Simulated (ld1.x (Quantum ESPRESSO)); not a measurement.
# A TM potential for Ta, from input to tests, part 2 of 2

Task: generate the file, and judge it by its errors in other configurations, its logarithmic derivatives, its ghosts and its cutoff.

ld1.x (Quantum ESPRESSO) 7.5; LDA (PW92), scalar-relativistic. The steps go on from the part before.

### Step 3. Configuration tests

Ta.test.in

```
 &input
   title='Ta', zed=73., rel=1, dft='PW', iswitch=2,
   config='[Xe] 4f14 5d3 6s2 6p0'
 /
 &test
   file_pseudo='Ta.UPF', nconf=10,
   configts(1)='5s2 5p6 5d3 6s2 6p0',
   configts(2)='5s2 5p6 5d3 6s1 6p0',
   configts(3)='5s2 5p6 5d3 6s0 6p0',
   configts(4)='5s2 5p6 5d2 6s0 6p0',
   configts(5)='5s2 5p5 5d3 6s2 6p0',
   configts(6)='5s2 5p6 5d3 6s1 6p1',
   configts(7)='5s2 5p6 5d2 6s2 6p1',
   configts(8)='5s2 5p6 5d4 6s1 6p0',
   configts(9)='5s2 5p6 5d3 6s2 6p0', lsdts(9)=1,
   configts(10)='5s2 5p6 5d3 6s1 6p0', lsdts(10)=1
 /
```

Run with:

```console
ld1.x < Ta.test.in > Ta.test.out
```

Ta.test.out, the pseudopotential blocks:

```text
     ---------------------- Testing the pseudopotential ----------------------

     Ta
     scalar relativistic calculation

     atomic number is 73.00   valence charge is 13.00
     dft =PW   lsd =0 sic =0 latt =0  beta=0.20 tr2=1.0E-14
     mesh =1273 r(mesh) = 100.43799 xmin = -7.00 dx = 0.01250

     n l     nl             e AE (Ry)        e PS (Ry)    De AE-PS (Ry)
     1 0     5S   1( 2.00)       -5.37965       -5.37972        0.00007
     2 1     5P   1( 6.00)       -2.90778       -2.90778       -0.00000
     3 2     5D   1( 3.00)       -0.27802       -0.27801       -0.00000
     2 0     6S   1( 2.00)       -0.41253       -0.41966        0.00713  !
     3 1     6P   1( 0.00)       -0.10860       -0.11150        0.00290

     eps = 7.5E-15  iter = 14

     Etot =  -31190.686556 Ry,  -15595.343278 Ha, -424370.909573 eV
     Etotps =  -148.959259 Ry,     -74.479629 Ha,   -2026.693965 eV

     Ekin =      35.288595 Ry,      17.644297 Ha,     480.125792 eV
     Encl =    -226.931498 Ry,    -113.465749 Ha,   -3087.560316 eV
     Ehrt =      90.675736 Ry,      45.337868 Ha,    1233.706238 eV
     Ecxc =     -49.399474 Ry,     -24.699737 Ha,    -672.114080 eV
     (Ecc =     -30.646039 Ry,     -15.323019 Ha,    -416.960595 eV)
     Epseu=       1.407382 Ry,       0.703691 Ha,      19.148401 eV

     ---------------------- End of pseudopotential test ----------------------

     ---------------------- Testing the pseudopotential ----------------------

     Ta
     scalar relativistic calculation

     atomic number is 73.00   valence charge is 13.00
     dft =PW   lsd =0 sic =0 latt =0  beta=0.20 tr2=1.0E-14
     mesh =1273 r(mesh) = 100.43799 xmin = -7.00 dx = 0.01250

     n l     nl             e AE (Ry)        e PS (Ry)    De AE-PS (Ry)
     1 0     5S   1( 2.00)       -5.91569       -5.93132        0.01563  !
     2 1     5P   1( 6.00)       -3.44426       -3.45906        0.01479  !
     3 2     5D   1( 3.00)       -0.79066       -0.80518        0.01451  !
     2 0     6S   1( 1.00)       -0.87507       -0.90185        0.02679  !
     3 1     6P   1( 0.00)       -0.49854       -0.52470        0.02616  !

     eps = 7.2E-15  iter = 11

     Etot =  -31190.047581 Ry,  -15595.023790 Ha, -424362.215872 eV
     Etotps =  -148.303683 Ry,     -74.151841 Ha,   -2017.774396 eV
     dEtot_ae =       0.638975 Ry
     dEtot_ps =       0.655576 Ry,   Delta E=      -0.016601 Ry

     Ekin =      35.237521 Ry,      17.618761 Ha,     479.430899 eV
     Encl =    -219.956263 Ry,    -109.978132 Ha,   -2992.657418 eV
     Ehrt =      83.888710 Ry,      41.944355 Ha,    1141.364038 eV
     Ecxc =     -48.933805 Ry,     -24.466903 Ha,    -665.778334 eV
     (Ecc =     -30.646039 Ry,     -15.323019 Ha,    -416.960595 eV)
     Epseu=       1.460155 Ry,       0.730077 Ha,      19.866420 eV

     ---------------------- End of pseudopotential test ----------------------

     ---------------------- Testing the pseudopotential ----------------------

     Ta
     scalar relativistic calculation

     atomic number is 73.00   valence charge is 13.00
     dft =PW   lsd =0 sic =0 latt =0  beta=0.20 tr2=1.0E-14
     mesh =1273 r(mesh) = 100.43799 xmin = -7.00 dx = 0.01250

     n l     nl             e AE (Ry)        e PS (Ry)    De AE-PS (Ry)
     1 0     5S   1( 2.00)       -6.53291       -6.56683        0.03392  !
     2 1     5P   1( 6.00)       -4.05971       -4.09168        0.03197  !
     3 2     5D   1( 3.00)       -1.36930       -1.40229        0.03299  !
     2 0     6S   1( 0.00)       -1.37926       -1.43713        0.05786  !
     3 1     6P   1( 0.00)       -0.93276       -0.99863        0.06587  !

     eps = 6.8E-15  iter = 18

     Etot =  -31188.922985 Ry,  -15594.461492 Ha, -424346.914968 eV
     Etotps =  -147.137974 Ry,     -73.568987 Ha,   -2001.914125 eV
     dEtot_ae =       1.763571 Ry
     dEtot_ps =       1.821285 Ry,   Delta E=      -0.057714 Ry

     Ekin =      34.956947 Ry,      17.478473 Ha,     475.613492 eV
     Encl =    -211.903543 Ry,    -105.951772 Ha,   -2883.094579 eV
     Ehrt =      76.688323 Ry,      38.344162 Ha,    1043.397795 eV
     Ecxc =     -48.398444 Ry,     -24.199222 Ha,    -658.494376 eV
     (Ecc =     -30.646039 Ry,     -15.323019 Ha,    -416.960595 eV)
     Epseu=       1.518742 Ry,       0.759371 Ha,      20.663543 eV

     ---------------------- End of pseudopotential test ----------------------

     ---------------------- Testing the pseudopotential ----------------------

     Ta
     scalar relativistic calculation

     atomic number is 73.00   valence charge is 13.00
     dft =PW   lsd =0 sic =0 latt =0  beta=0.20 tr2=1.0E-14
     mesh =1273 r(mesh) = 100.43799 xmin = -7.00 dx = 0.01250

     n l     nl             e AE (Ry)        e PS (Ry)    De AE-PS (Ry)
     1 0     5S   1( 2.00)       -7.45012       -7.49124        0.04112  !
     2 1     5P   1( 6.00)       -4.95652       -4.99531        0.03879  !
     3 2     5D   1( 2.00)       -2.16486       -2.20602        0.04116  !
     2 0     6S   1( 0.00)       -2.01737       -2.09921        0.08184  !
     3 1     6P   1( 0.00)       -1.48159       -1.57963        0.09804  !

     eps = 1.9E-17  iter =  9

     Etot =  -31187.164384 Ry,  -15593.582192 Ha, -424322.987981 eV
     Etotps =  -145.342022 Ry,     -72.671011 Ha,   -1977.478943 eV
     dEtot_ae =       3.522172 Ry
     dEtot_ps =       3.617237 Ry,   Delta E=      -0.095065 Ry

     Ekin =      33.052990 Ry,      16.526495 Ha,     449.708834 eV
     Encl =    -199.468572 Ry,     -99.734286 Ha,   -2713.908175 eV
     Ehrt =      67.225438 Ry,      33.612719 Ha,     914.648679 eV
     Ecxc =     -47.525030 Ry,     -23.762515 Ha,    -646.610970 eV
     (Ecc =     -30.646039 Ry,     -15.323019 Ha,    -416.960595 eV)
     Epseu=       1.373152 Ry,       0.686576 Ha,      18.682689 eV

     ---------------------- End of pseudopotential test ----------------------

     ---------------------- Testing the pseudopotential ----------------------

     Ta
     scalar relativistic calculation

     atomic number is 73.00   valence charge is 13.00
     dft =PW   lsd =0 sic =0 latt =0  beta=0.20 tr2=1.0E-14
     mesh =1273 r(mesh) = 100.43799 xmin = -7.00 dx = 0.01250

     n l     nl             e AE (Ry)        e PS (Ry)    De AE-PS (Ry)
     1 0     5S   1( 2.00)       -6.28299       -6.31312        0.03013  !
     2 1     5P   1( 5.00)       -3.77135       -3.79806        0.02671  !
     3 2     5D   1( 3.00)       -0.99267       -1.00134        0.00867  !
     2 0     6S   1( 2.00)       -0.96732       -0.98810        0.02078  !
     3 1     6P   1( 0.00)       -0.55116       -0.57204        0.02088  !

     eps = 7.5E-15  iter =  9

     Etot =  -31187.364811 Ry,  -15593.682406 Ha, -424325.714939 eV
     Etotps =  -145.620751 Ry,     -72.810375 Ha,   -1981.271247 eV
     dEtot_ae =       3.321744 Ry
     dEtot_ps =       3.338508 Ry,   Delta E=      -0.016764 Ry

     Ekin =      34.987257 Ry,      17.493628 Ha,     476.025876 eV
     Encl =    -214.222370 Ry,    -107.111185 Ha,   -2914.643827 eV
     Ehrt =      80.433912 Ry,      40.216956 Ha,    1094.359128 eV
     Ecxc =     -48.299152 Ry,     -24.149576 Ha,    -657.143439 eV
     (Ecc =     -30.646039 Ry,     -15.323019 Ha,    -416.960595 eV)
     Epseu=       1.479602 Ry,       0.739801 Ha,      20.131015 eV

     ---------------------- End of pseudopotential test ----------------------

     ---------------------- Testing the pseudopotential ----------------------

     Ta
     scalar relativistic calculation

     atomic number is 73.00   valence charge is 13.00
     dft =PW   lsd =0 sic =0 latt =0  beta=0.20 tr2=1.0E-14
     mesh =1273 r(mesh) = 100.43799 xmin = -7.00 dx = 0.01250

     n l     nl             e AE (Ry)        e PS (Ry)    De AE-PS (Ry)
     1 0     5S   1( 2.00)       -5.49249       -5.48926       -0.00323
     2 1     5P   1( 6.00)       -3.02024       -3.01690       -0.00334
     3 2     5D   1( 3.00)       -0.37493       -0.37234       -0.00259
     2 0     6S   1( 1.00)       -0.48563       -0.49159        0.00596  !
     3 1     6P   1( 1.00)       -0.16282       -0.16173       -0.00108

     eps = 3.7E-16  iter = 12

     Etot =  -31190.373709 Ry,  -15595.186855 Ha, -424366.653081 eV
     Etotps =  -148.640405 Ry,     -74.320202 Ha,   -2022.355734 eV
     dEtot_ae =       0.312846 Ry
     dEtot_ps =       0.318854 Ry,   Delta E=      -0.006008 Ry

     Ekin =      35.441992 Ry,      17.720996 Ha,     482.212866 eV
     Encl =    -225.615996 Ry,    -112.807998 Ha,   -3069.662002 eV
     Ehrt =      89.360708 Ry,      44.680354 Ha,    1215.814376 eV
     Ecxc =     -49.269104 Ry,     -24.634552 Ha,    -670.340304 eV
     (Ecc =     -30.646039 Ry,     -15.323019 Ha,    -416.960595 eV)
     Epseu=       1.441994 Ry,       0.720997 Ha,      19.619330 eV

     ---------------------- End of pseudopotential test ----------------------

     ---------------------- Testing the pseudopotential ----------------------

     Ta
     scalar relativistic calculation

     atomic number is 73.00   valence charge is 13.00
     dft =PW   lsd =0 sic =0 latt =0  beta=0.20 tr2=1.0E-14
     mesh =1273 r(mesh) = 100.43799 xmin = -7.00 dx = 0.01250

     n l     nl             e AE (Ry)        e PS (Ry)    De AE-PS (Ry)
     1 0     5S   1( 2.00)       -5.65170       -5.64473       -0.00698  !
     2 1     5P   1( 6.00)       -3.16781       -3.16098       -0.00683  !
     3 2     5D   1( 2.00)       -0.46948       -0.46395       -0.00553  !
     2 0     6S   1( 2.00)       -0.52841       -0.53151        0.00310
     3 1     6P   1( 1.00)       -0.17985       -0.17723       -0.00262

     eps = 6.3E-15  iter = 15

     Etot =  -31190.459179 Ry,  -15595.229590 Ha, -424367.815959 eV
     Etotps =  -148.734729 Ry,     -74.367365 Ha,   -2023.639082 eV
     dEtot_ae =       0.227376 Ry
     dEtot_ps =       0.224530 Ry,   Delta E=       0.002847 Ry

     Ekin =      34.372170 Ry,      17.186085 Ha,     467.657198 eV
     Encl =    -223.105782 Ry,    -111.552891 Ha,   -3035.508803 eV
     Ehrt =      87.812194 Ry,      43.906097 Ha,    1194.745769 eV
     Ecxc =     -49.095754 Ry,     -24.547877 Ha,    -667.981760 eV
     (Ecc =     -30.646039 Ry,     -15.323019 Ha,    -416.960595 eV)
     Epseu=       1.282442 Ry,       0.641221 Ha,      17.448513 eV

     ---------------------- End of pseudopotential test ----------------------

     ---------------------- Testing the pseudopotential ----------------------

     Ta
     scalar relativistic calculation

     atomic number is 73.00   valence charge is 13.00
     dft =PW   lsd =0 sic =0 latt =0  beta=0.20 tr2=1.0E-14
     mesh =1273 r(mesh) = 100.43799 xmin = -7.00 dx = 0.01250

     n l     nl             e AE (Ry)        e PS (Ry)    De AE-PS (Ry)
     1 0     5S   1( 2.00)       -5.25633       -5.26060        0.00427
     2 1     5P   1( 6.00)       -2.79281       -2.79682        0.00402
     3 2     5D   1( 4.00)       -0.20807       -0.21139        0.00332
     2 0     6S   1( 1.00)       -0.37906       -0.38934        0.01028  !
     3 1     6P   1( 0.00)       -0.09634       -0.10080        0.00446

     eps = 3.2E-16  iter = 13

     Etot =  -31190.533106 Ry,  -15595.266553 Ha, -424368.821778 eV
     Etotps =  -148.798513 Ry,     -74.399257 Ha,   -2024.506909 eV
     dEtot_ae =       0.153450 Ry
     dEtot_ps =       0.160746 Ry,   Delta E=      -0.007296 Ry

     Ekin =      36.133075 Ry,      18.066537 Ha,     491.615529 eV
     Encl =    -228.835972 Ry,    -114.417986 Ha,   -3113.472010 eV
     Ehrt =      91.912999 Ry,      45.956499 Ha,    1250.540052 eV
     Ecxc =     -49.532335 Ry,     -24.766168 Ha,    -673.921753 eV
     (Ecc =     -30.646039 Ry,     -15.323019 Ha,    -416.960595 eV)
     Epseu=       1.523720 Ry,       0.761860 Ha,      20.731273 eV

     ---------------------- End of pseudopotential test ----------------------

     ---------------------- Testing the pseudopotential ----------------------

     Ta
     scalar relativistic calculation

     atomic number is 73.00   valence charge is 13.00
     dft =PW   lsd =1 sic =0 latt =0  beta=0.20 tr2=1.0E-14
     mesh =1273 r(mesh) = 100.43799 xmin = -7.00 dx = 0.01250

     n l     nl             e AE (Ry)        e PS (Ry)    De AE-PS (Ry)
     1 0     5S   1( 1.00)       -5.39770       -5.39761       -0.00008
     2 1     5P   1( 3.00)       -2.93714       -2.93409       -0.00305
     3 2     5D   1( 3.00)       -0.31842       -0.31392       -0.00450
     2 0     6S   1( 1.00)       -0.44198       -0.44396        0.00199
     3 1     6P   1( 0.00)       -0.12186       -0.12211        0.00025
     1 0     5S   2( 1.00)       -5.32700       -5.32427       -0.00273
     2 1     5P   2( 3.00)       -2.84345       -2.84425        0.00080
     3 2     5D   2( 0.00)       -0.20895       -0.21449        0.00555  !
     2 0     6S   2( 1.00)       -0.36529       -0.37985        0.01456  !
     3 1     6P   2( 0.00)       -0.08850       -0.09471        0.00621  !

     eps = 8.5E-15  iter = 16

     Etot =  -31190.768317 Ry,  -15595.384158 Ha, -424372.021986 eV
     Etotps =  -149.033903 Ry,     -74.516951 Ha,   -2027.709546 eV
     dEtot_ae =      -0.081761 Ry
     dEtot_ps =      -0.074644 Ry,   Delta E=      -0.007117 Ry

     Ekin =      35.377375 Ry,      17.688688 Ha,     481.333709 eV
     Encl =    -227.183413 Ry,    -113.591706 Ha,   -3090.987793 eV
     Ehrt =      90.855164 Ry,      45.427582 Ha,    1236.147478 eV
     Ecxc =     -49.498310 Ry,     -24.749155 Ha,    -673.458812 eV
     (Ecc =     -30.646039 Ry,     -15.323019 Ha,    -416.960595 eV)
     Epseu=       1.415281 Ry,       0.707640 Ha,      19.255873 eV

     ---------------------- End of pseudopotential test ----------------------

     ---------------------- Testing the pseudopotential ----------------------

     Ta
     scalar relativistic calculation

     atomic number is 73.00   valence charge is 13.00
     dft =PW   lsd =1 sic =0 latt =0  beta=0.20 tr2=1.0E-14
     mesh =1273 r(mesh) = 100.43799 xmin = -7.00 dx = 0.01250

     n l     nl             e AE (Ry)        e PS (Ry)    De AE-PS (Ry)
     1 0     5S   1( 1.00)       -5.93725       -5.95288        0.01562  !
     2 1     5P   1( 3.00)       -3.47867       -3.49026        0.01159  !
     3 2     5D   1( 3.00)       -0.84463       -0.85317        0.00854  !
     2 0     6S   1( 1.00)       -0.92450       -0.94257        0.01807  !
     3 1     6P   1( 0.00)       -0.53042       -0.55023        0.01981  !
     1 0     5S   2( 1.00)       -5.85713       -5.86981        0.01268  !
     2 1     5P   2( 3.00)       -3.37010       -3.38655        0.01646  !
     3 2     5D   2( 0.00)       -0.68552       -0.71676        0.03124  !
     2 0     6S   2( 0.00)       -0.76956       -0.82980        0.06025  !
     3 1     6P   2( 0.00)       -0.42299       -0.48000        0.05701  !

     eps = 6.8E-15  iter = 10

     Etot =  -31190.199207 Ry,  -15595.099603 Ha, -424364.278851 eV
     Etotps =  -148.432913 Ry,     -74.216456 Ha,   -2019.532661 eV
     dEtot_ae =       0.487349 Ry
     dEtot_ps =       0.526346 Ry,   Delta E=      -0.038997 Ry

     Ekin =      35.313361 Ry,      17.656681 Ha,     480.462755 eV
     Encl =    -220.194675 Ry,    -110.097338 Ha,   -2995.901176 eV
     Ehrt =      84.078368 Ry,      42.039184 Ha,    1143.944479 eV
     Ecxc =     -49.088862 Ry,     -24.544431 Ha,    -667.887997 eV
     (Ecc =     -30.646039 Ry,     -15.323019 Ha,    -416.960595 eV)
     Epseu=       1.458895 Ry,       0.729448 Ha,      19.849278 eV

     ---------------------- End of pseudopotential test ----------------------
```

Energies count from the reference configuration 5s2 5p6 5d3 6s2 6p0; the error is all-electron less pseudo. Spin-polarised rows fill open shells by Hund's rule and count from the unpolarised reference.

```csv
valence configuration,charge,ΔE all-electron (eV),error AE − PS (meV)
5s2 5p6 5d3 6s1 6p0,+1,8.694,-226
5s2 5p6 5d3 6s0 6p0,+2,23.995,-785
5s2 5p6 5d2 6s0 6p0,+3,47.922,-1293
5s2 5p5 5d3 6s2 6p0,+1,45.195,-228
5s2 5p6 5d3 6s1 6p1,0,4.256,-82
5s2 5p6 5d2 6s2 6p1,0,3.094,+39
5s2 5p6 5d4 6s1 6p0,0,2.088,-99
5s2 5p6 5d3 6s2 6p0 (spin-polarised),0,-1.112,-97
5s2 5p6 5d3 6s1 6p0 (spin-polarised),+1,6.631,-531
```

### Step 4. Logarithmic derivatives

Taken from the files of the generation run. The phase is arctan(r·u′/u) with u = r·R, unwrapped, with energies in Ry. A pole is an energy at which the radial function vanishes at the test radius. The pseudo phase is shifted by a multiple of π to meet the all-electron one at the reference energy. Levels narrower than the energy grid can be missing from the poles. The last column is the largest difference on the grid between −1 and +1 Ry.

| channel | radius (bohr) | reference (Ry) | poles AE | poles PS | window around the reference with phases within 0.05 rad (Ry) | largest difference near zero (rad) |
| --- | --- | --- | --- | --- | --- | --- |
| s | 2.35 | -5.38 | -5.29, 4.09 | -5.29, 3.84 | below -0.2 | 0.077 |
| p | 2.35 | -2.91 | -2.63 | -2.63 | below 0.8 | 0.050 |
| d | 2.35 | -0.28 | 0.90 | 0.89 | below 4.0 | 0.001 |

Phases (rad) along the scan:

```
E (Ry)    s AE    s PS    p AE    p PS
 -7.00   1.376   1.376   1.390   1.390
 -6.48   1.357   1.357   1.380   1.380
 -5.96   1.312   1.312   1.368   1.368
 -5.44  -0.729  -0.731   1.352   1.352
 -4.92  -1.719  -1.719   1.330   1.330
 -4.40  -1.766  -1.766   1.296   1.295
 -3.88  -1.795  -1.795   1.227   1.226
 -3.36  -1.823  -1.824   0.935   0.933
 -2.84  -1.857  -1.858  -1.400  -1.400
 -2.32  -1.901  -1.903  -1.674  -1.674
 -1.80  -1.965  -1.967  -1.754  -1.755
 -1.28  -2.065  -2.070  -1.810  -1.813
 -0.76  -2.247  -2.262  -1.868  -1.873
 -0.24  -2.641  -2.684  -1.942  -1.951
  0.28  -3.412  -3.489  -2.053  -2.074
  0.80  -4.051  -4.099  -2.255  -2.305
  1.32  -4.342  -4.371  -2.686  -2.823
  1.84  -4.487  -4.506  -3.469  -3.653
  2.36  -4.571  -4.587  -4.059  -4.162
  2.88  -4.628  -4.642  -4.330  -4.388
  3.40  -4.669  -4.683  -4.467  -4.506
  3.92  -4.703  -4.717  -4.549  -4.578
  4.44  -4.731  -4.747  -4.604  -4.628
  4.96  -4.757  -4.775  -4.644  -4.666
```

### Step 5. Plane-wave convergence, by spherical Bessel functions

A separate test, outside the generator: the pseudo-atom's Hamiltonian at the reference potential is diagonalised in spherical Bessel functions j_l(qr) that vanish at 20 bohr, with q² up to the cutoff.

All-electron valence levels (Ry): 5p -2.9078, 6p -0.1086, 5d -0.2780, 5s -5.3796, 6s -0.4125. The lowest levels of each channel (Ry) by cutoff; the last column sums, over occupied levels, occupation times the distance from the level at 400 Ry. A positive value at high cutoff is not a bound level.

```
cutoff (Ry)     p #1     p #2     d #1     s #1     s #2    f #1  Σ f·Δε (mRy)
          8  -2.3676  -0.0730  -0.0891  -4.3098  -0.3106  0.1086        6165.9
         15  -2.8695  -0.1076  -0.2233  -4.5848  -0.3281  0.1086        2166.9
         21  -2.9055  -0.1099  -0.2688  -4.9894  -0.3681  0.1086         925.1
         35  -2.9075  -0.1107  -0.2779  -5.3083  -0.4101  0.1086         164.1
         50  -2.9078  -0.1113  -0.2780  -5.3283  -0.4149  0.1086         112.5
         60  -2.9078  -0.1114  -0.2780  -5.3380  -0.4153  0.1086          92.1
         90  -2.9078  -0.1115  -0.2780  -5.3743  -0.4189  0.1086          12.4
        100  -2.9078  -0.1115  -0.2780  -5.3769  -0.4193  0.1086           6.4
        120  -2.9078  -0.1115  -0.2780  -5.3775  -0.4195  0.1086           4.7
        160  -2.9078  -0.1115  -0.2780  -5.3791  -0.4196  0.1086           1.5
        180  -2.9078  -0.1115  -0.2780  -5.3795  -0.4196  0.1086           0.4
        230  -2.9078  -0.1115  -0.2780  -5.3796  -0.4197  0.1086           0.2
        400  -2.9078  -0.1115  -0.2780  -5.3797  -0.4197  0.1086           0.0
```

The sum stays within 10 mRy from 100 Ry and within 1 mRy from 180 Ry. The sum leaves out empty levels, which can need more. Ghost test: no level below the all-electron spectrum of its channel (p, d, s, f tested).

### Step 6. Summary of results

This closing draws on all 2 parts.

| quantity | value |
| --- | --- |
| cutoffs for 10 and 1 mRy, occupied levels | 100 Ry and 180 Ry |
| bound ghosts | none found |
| largest miss of a reference level | 97 meV (6s) |
| largest test error (AE − PS), unpolarised tests | -1293 meV, for 5s2 5p6 5d2 6s0 6p0 |
| largest phase difference near zero energy, channels read | 0.077 rad |

What this shows: Already in the reference configuration the 6s level is off by 97 meV; it has no partial wave or projector of its own. The worst unpolarised test, 5s2 5p6 5d2 6s0 6p0, is off by 1293 meV on 47.9 eV; by total energies transferability rates as poor. That test lies far up in energy; among those under 40 eV, nearer to bonding, the largest error is 785 meV. By its cutoff, 100 Ry for the looser tolerance, it is hard. The slowest occupied level is 5s: taken alone it needs 160 Ry to come within 1 mRy, against 90 Ry for 6s. No bound ghost shows below the valence levels. Of the channels read, s scatters worst near zero energy, by up to 0.08 rad. These are tests on the free atom; a crystal test is still owed.

Cost: the run behind this took 1.9 s on one thread of Arm Neoverse V2. The machine was shared with other jobs, which can slow a run.
